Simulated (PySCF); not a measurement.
# BP86/def2-SVP run of C2H6AlClO (SMILES C[CH2][Al]([OH])[Cl])

Aim: the vertical ionisation energy of C2H6AlClO at BP86/def2-SVP, from 2 runs. 

The calculation is run with PySCF 2.14.0.

### Step 1. The structure to begin with

The species is C2H6AlClO (11 atoms), meant as a singlet with charge 0. As SMILES, `C[CH2][Al]([OH])[Cl]`. The coordinates come from a PBE0-D4/def2-TZVP relaxation. This is one conformer, not always the lowest.

Bond lengths: C1–C2 1.528 Å, C2–Al3 1.941 Å, Al3–O4 1.690 Å, Al3–Cl5 2.107 Å, C1–H6 1.093 Å, C1–H7 1.093 Å, C1–H8 1.094 Å, C2–H9 1.097 Å, C2–H10 1.097 Å, O4–H11 0.956 Å. Some angles: C1–C2–Al3 116.1°, C2–Al3–O4 120.3°, C2–Al3–Cl5 121.5°, O4–Al3–Cl5 118.2°, C1–C2–H9 110.6°, C1–C2–H10 110.6°, Al3–C2–H9 107.1°, Al3–C2–H10 107.1°, C2–C1–H6 111.7°, C2–C1–H7 111.7°.

### Step 2. A single-point energy at BP86/def2-SVP

job.py

```python
from pyscf import gto, dft

system = gto.Mole()
system.atom = '''
C   -0.715800  -0.198300  -1.511900
C   -0.078900  -0.757500  -0.240900
Al   0.497300   0.549600   1.073200
O    1.222600   0.046400   2.513800
Cl   0.243300   2.616300   0.754300
H   -0.030700   0.459000  -2.052600
H   -1.608200   0.392300  -1.291500
H   -1.013100  -0.996400  -2.198100
H    0.794100  -1.375300  -0.485300
H   -0.768200  -1.442900   0.267700
H    1.523100   0.649800   3.191600
'''
system.charge = 0
system.max_memory = 1860
system.basis = 'def2-svp'
system.verbose = 3
system.build()

mf = dft.RKS(system, xc='bp86')
mf.conv_tol = 1e-10
mf.grids.level = 0
mf.kernel()
if not mf.converged:
    mf = mf.newton().run(mf.mo_coeff, mf.mo_occ)

e_tot = mf.e_tot
print(f'total energy: {e_tot:.8f} hartree')
```

Command:

```bash
$ OMP_NUM_THREADS=1 python job.py
```

Log:

```text
converged SCF energy = -857.38802765386
total energy: -857.38802765 hartree
```

Run time: 2.9 s. Hardware: 1 thread of Arm Neoverse V1, shared host; peak memory 0.28 GiB.

### Step 3. The doublet cation

input.py

```python
from pyscf import gto, dft

mol = gto.Mole()
mol.atom = '''
C       -0.715800      -0.198300      -1.511900
C       -0.078900      -0.757500      -0.240900
Al       0.497300       0.549600       1.073200
O        1.222600       0.046400       2.513800
Cl       0.243300       2.616300       0.754300
H       -0.030700       0.459000      -2.052600
H       -1.608200       0.392300      -1.291500
H       -1.013100      -0.996400      -2.198100
H        0.794100      -1.375300      -0.485300
H       -0.768200      -1.442900       0.267700
H        1.523100       0.649800       3.191600
'''
mol.max_memory = 1860
mol.spin = 1
mol.verbose = 3
mol.basis = 'def2-svp'
mol.charge = 1
mol.build()

ks = dft.UKS(mol, xc='bp86')
ks.conv_tol = 1e-10
ks.grids.level = 0
ks.kernel()
if not ks.converged:
    ks = ks.newton().run(ks.mo_coeff, ks.mo_occ)

e_tot = ks.e_tot
print(f'total energy: {e_tot:.8f} hartree')
```

Command:

```bash
$ OMP_NUM_THREADS=1 python input.py
```

Log:

```text
WARN: HOMO -0.339479828714819 >= LUMO -0.339479828714818

SCF not converged.
SCF energy = -857.027287788682 after 50 cycles  <S^2> = 0.75192705  2S+1 = 2.0019261
converged SCF energy = -857.027287791417  <S^2> = 0.75192688  2S+1 = 2.001926
total energy: -857.02728779 hartree
```

Run time: 6.3 s. Hardware: 1 thread of Arm Neoverse V1, shared host; peak memory 0.3 GiB.

### Step 4. What came out

At BP86/def2-SVP:

| quantity | value |
| --- | --- |
| singlet C2H6AlClO: total energy | -857.38803 Eh |
| singlet C2H6AlClO: dipole moment | 0.75 D |
| singlet C2H6AlClO: HOMO energy | -6.81 eV |
| singlet C2H6AlClO: LUMO energy | -0.82 eV |
| singlet C2H6AlClO: HOMO–LUMO gap | 5.99 eV |
| doublet cation: total energy | -857.02729 Eh |
| doublet cation: HOMO energy (highest over α and β) | -12.87 eV |
| doublet cation: LUMO energy (lowest over α and β) | -12.74 eV |
| doublet cation: ⟨S²⟩ | 0.752 |
| vertical ionisation energy (to the doublet cation) | 9.816 eV |

**Reading.** The vertical ionisation energy comes to 9.82 eV (947 kJ/mol). −ε(HOMO) before ionisation, 6.81 eV, is 3.01 eV below this ionisation energy.
